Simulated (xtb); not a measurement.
# GFN0-xTB run of CH3Cl2InO (SMILES C[O][In]([Cl])[Cl]), part 2 of 2

xtb 6.7.1. The steps go on from the part before.

**3. The distorted shape, same level**

File .CHRG:

```
0
```

File .UHF:

```
0
```

File coord:

```
$coord
      0.490567232774     -1.349334372849      2.424565861048  c
      1.169583623875      1.099297150396      1.647000252548  o
      0.598281621878      2.346214036469     -1.890793819886  in
     -1.688060221784     -0.370040500546     -4.433193553435  cl
      2.090069219180      6.271572039803     -2.931012462448  cl
     -0.222955557362     -1.207321454584      4.360798145601  h
      2.136461995540     -2.600522039964      2.396182174656  h
     -1.445791663429     -2.435384543111      0.895919155685  h
$end
```

Command:

```sh
xtb coord --grad --gfn 0 | tee coord.out
```

The log of the run:

```text
* xtb version 6.7.1
   ID    Z sym.   atoms
    1    6 c      1
    2    8 o      2
    3   49 in     3
    4   17 cl     4, 5
    5    1 h      6-8

           -------------------------------------------------
          |                Calculation Setup                |
           -------------------------------------------------

          program call               : xtb coord --grad --gfn 0
          coordinate file            : coord
          omp threads                :                     1

molecular fragmentation (1/2 indicates fragments):
11111112
# atoms in fragment 1/2:     7     1
 fragment masses (1/2) :      215.75        1.01
CMA distance (Bohr)    :   5.774
constraining FC (au)   :  0.0500

           -------------------------------------------------
          |                 G F N 0 - x T B                 |
           -------------------------------------------------

      * Hamiltonian:
        H0-scaling (s, p, d)           2.000000    2.486800    2.270000
        zeta-weighting                 1.000000
      * Dispersion:
        s8                             2.850000
        a1                             0.800000
        a2                             4.600000
        s9                             0.000000
      * Repulsion:
        kExp                           1.500000
        rExp                           1.000000
      * Coulomb:
        alpha                          0.000000
        third order                    atomic
        anisotropic                    false
      * Polar bond correction:
        rad-shift                      0.053700
        strength                      -0.012900
        en-exp                         3.484700
        en-scale                       0.509700

          ...................................................
          :                      SETUP                      :
          :.................................................:
          :  # basis functions                  44          :
          :  # atomic orbitals                  41          :
          :  # shells                           19          :
          :  # electrons                        30          :
          :  electronic temp.          300.0000000     K    :
          :  accuracy                    1.0000000          :
          :  -> integral cutoff          0.2500000E+02      :
          :  -> integral neglect         0.1000000E-07      :
          ...................................................
  Checking positiv definite overlap ...  done.

         #    Occupation            Energy/Eh            Energy/eV
      -------------------------------------------------------------
         1        2.0000           -0.9732155             -26.4825
       ...           ...                  ...                  ...
         9        2.0000           -0.4591071             -12.4929
        10        2.0000           -0.4577476             -12.4559
        11        2.0000           -0.4573736             -12.4458
        12        2.0000           -0.4553944             -12.3919
        13        2.0000           -0.4518832             -12.2964
        14        2.0000           -0.4247092             -11.5569
        15        2.0000           -0.4181655             -11.3789 (HOMO)
        16                         -0.3077818              -8.3752 (LUMO)
        17                         -0.1951210              -5.3095
        18                         -0.1356217              -3.6905
        19                         -0.1172000              -3.1892
        20                         -0.0931047              -2.5335
       ...                                ...                  ...
        41                          1.0917568              29.7082
      -------------------------------------------------------------
                  HL-Gap            0.1103837 Eh            3.0037 eV
             Fermi-level            0.0000000 Eh            0.0000 eV

 EHT (total)                   0 d,  0 h,  0 min,  0.004 sec
 EHT setup                      ...        0 min,  0.000 sec (  1.888%)
 Coordination number            ...        0 min,  0.000 sec (  0.666%)
 EEQ model density              ...        0 min,  0.000 sec (  1.266%)
 D4 Dispersion                  ...        0 min,  0.000 sec (  3.166%)
 Integral evaluation            ...        0 min,  0.001 sec ( 30.551%)
 Cholesky factorization         ...        0 min,  0.000 sec (  1.129%)
 Zeroth order Hamiltonian       ...        0 min,  0.000 sec ( 12.630%)
 Gradient calculation           ...        0 min,  0.002 sec ( 44.727%)

         :::::::::::::::::::::::::::::::::::::::::::::::::::::
         ::                     SUMMARY                     ::
         :::::::::::::::::::::::::::::::::::::::::::::::::::::
         :: total energy             -16.897299642795 Eh    ::
         :: gradient norm              0.083360405756 Eh/a0 ::
         :: HOMO-LUMO gap              3.003693595570 eV    ::
         ::.................................................::
         :: H0 energy                -16.857574375748 Eh    ::
         :: repulsion energy           0.053292646039 Eh    ::
         :: electrostat energy        -0.077925838643 Eh    ::
         :: -> Gsolv                   0.000000000000 Eh    ::
         ::    -> Gsasa                0.000000000000 Eh    ::
         ::    -> Gshift               0.000000000000 Eh    ::
         :: dispersion energy         -0.002270940017 Eh    ::
         :: short-range corr.         -0.012821134425 Eh    ::
         :: add. restraining           0.000000000000 Eh    ::
         :: total charge               0.000000000000 e     ::
         :::::::::::::::::::::::::::::::::::::::::::::::::::::

           -------------------------------------------------
          |                Property Printout                |
           -------------------------------------------------

    * Orbital Energies and Occupations

         #    Occupation            Energy/Eh            Energy/eV
      -------------------------------------------------------------
         1        2.0000           -0.9732155             -26.4825
       ...           ...                  ...                  ...
         3        2.0000           -0.6704294             -18.2433
         4        2.0000           -0.6123866             -16.6639
         5        2.0000           -0.5397679             -14.6878
         6        2.0000           -0.5261093             -14.3162
         7        2.0000           -0.5198162             -14.1449
         8        2.0000           -0.4920468             -13.3893
         9        2.0000           -0.4591071             -12.4929
        10        2.0000           -0.4577476             -12.4559
        11        2.0000           -0.4573736             -12.4458
        12        2.0000           -0.4553944             -12.3919
        13        2.0000           -0.4518832             -12.2964
        14        2.0000           -0.4247092             -11.5569
        15        2.0000           -0.4181655             -11.3789 (HOMO)
        16                         -0.3077818              -8.3752 (LUMO)
        17                         -0.1951210              -5.3095
        18                         -0.1356217              -3.6905
        19                         -0.1172000              -3.1892
        20                         -0.0931047              -2.5335
        21                         -0.0816913              -2.2229
        22                         -0.0737464              -2.0067
        23                         -0.0669833              -1.8227
        24                         -0.0647824              -1.7628
        25                         -0.0645536              -1.7566
        26                         -0.0644708              -1.7543
       ...                                ...                  ...
        41                          1.0917568              29.7082
      -------------------------------------------------------------
                  HL-Gap            0.1103837 Eh            3.0037 eV
             Fermi-level            0.0000000 Eh            0.0000 eV

     #   Z          covCN         q      C6AA      α(0)
     1   6 c        3.268    -0.084    30.471     8.889
     2   8 o        1.597    -0.329    19.403     5.956
     3  49 in       2.426     0.478   283.694    32.417
     4  17 cl       0.787    -0.223   104.046    15.591
     5  17 cl       0.788    -0.203   103.406    15.543
     6   1 h        0.924     0.135     1.494     1.912
     7   1 h        0.924     0.128     1.548     1.946
     8   1 h        0.466     0.097     3.063     3.038

 Mol. C6AA /au·bohr⁶  :       2608.913741
 Mol. C8AA /au·bohr⁸  :     158702.456448
 Mol. α(0) /au        :         85.292691

Wiberg/Mayer (AO) data.
largest (>0.10) Wiberg bond orders for each atom

 ---------------------------------------------------------------------------
     #   Z sym  total        # sym  WBO       # sym  WBO       # sym  WBO
 ---------------------------------------------------------------------------
     1   6 c    3.938 --     2 o    1.045     7 h    0.984     6 h    0.984
                             8 h    0.871
     2   8 o    1.929 --     1 c    1.045     3 in   0.642
     3  49 in   2.370 --     5 cl   0.830     4 cl   0.803     2 o    0.642
     4  17 cl   0.984 --     3 in   0.803
     5  17 cl   1.001 --     3 in   0.830
     6   1 h    1.007 --     1 c    0.984
     7   1 h    1.004 --     1 c    0.984
     8   1 h    0.958 --     1 c    0.871
 ---------------------------------------------------------------------------

Topologies differ in total number of bonds
Writing topology from bond orders to xtbtopo.mol

 dipole moment from electron density (au)
     X       Y       Z
   0.2211  -0.0277  -0.0251  total (Debye):    0.570

           -------------------------------------------------
          | TOTAL ENERGY              -16.897299642795 Eh   |
          | GRADIENT NORM               0.083360405756 Eh/α |
          | HOMO-LUMO GAP               3.003693595570 eV   |
           -------------------------------------------------

------------------------------------------------------------------------
------------------------------------------------------------------------
 total:
 * wall-time:     0 d,  0 h,  0 min,  0.015 sec
 *  cpu-time:     0 d,  0 h,  0 min,  0.015 sec
 * ratio c/w:     0.999 speedup
 SCF:
 * wall-time:     0 d,  0 h,  0 min,  0.004 sec
 *  cpu-time:     0 d,  0 h,  0 min,  0.004 sec
 * ratio c/w:     1.000 speedup
```

Standard error:

```text
normal termination of xtb
```

Run time: 0.042 s. Hardware: 1 thread of Intel Xeon Platinum 8259CL at 2.50GHz (Skylake/Cascade Lake), shared host.

**4. Summary of results**

This closing draws on all 2 parts.

Level: GFN0-xTB.

```
                                                         quantity         value
                                        first shape: total energy  -16.92886 Eh
                                       first shape: dipole moment        0.81 D
                                         first shape: HOMO energy     -11.38 eV
                                         first shape: LUMO energy      -8.38 eV
                                       first shape: HOMO–LUMO gap       3.00 eV
                                   first shape: dispersion energy  -5.56 kJ/mol
                            first shape: largest force on an atom    0.431 eV/Å
                      first shape: mean polarisability (D4 model)    82.7 bohr³
                                    distorted shape: total energy  -16.89730 Eh
                                   distorted shape: dipole moment        0.57 D
                                     distorted shape: HOMO energy     -11.38 eV
                                     distorted shape: LUMO energy      -8.38 eV
                                   distorted shape: HOMO–LUMO gap       3.00 eV
                               distorted shape: dispersion energy  -5.96 kJ/mol
                        distorted shape: largest force on an atom    3.512 eV/Å
                  distorted shape: mean polarisability (D4 model)    85.3 bohr³
energy change with the C1–H8 bond stretched from 1.097 to 1.426 Å      0.859 eV
```

**Reading.** With the C1–H8 bond stretched from 1.097 to 1.426 Å the energy rises by 0.86 eV (82.9 kJ/mol). The first shape isn't relaxed at this level, so the change isn't measured from a minimum. The largest force (first shape) is 0.43 eV/Å: the shape isn't a stationary point for this species at this level.
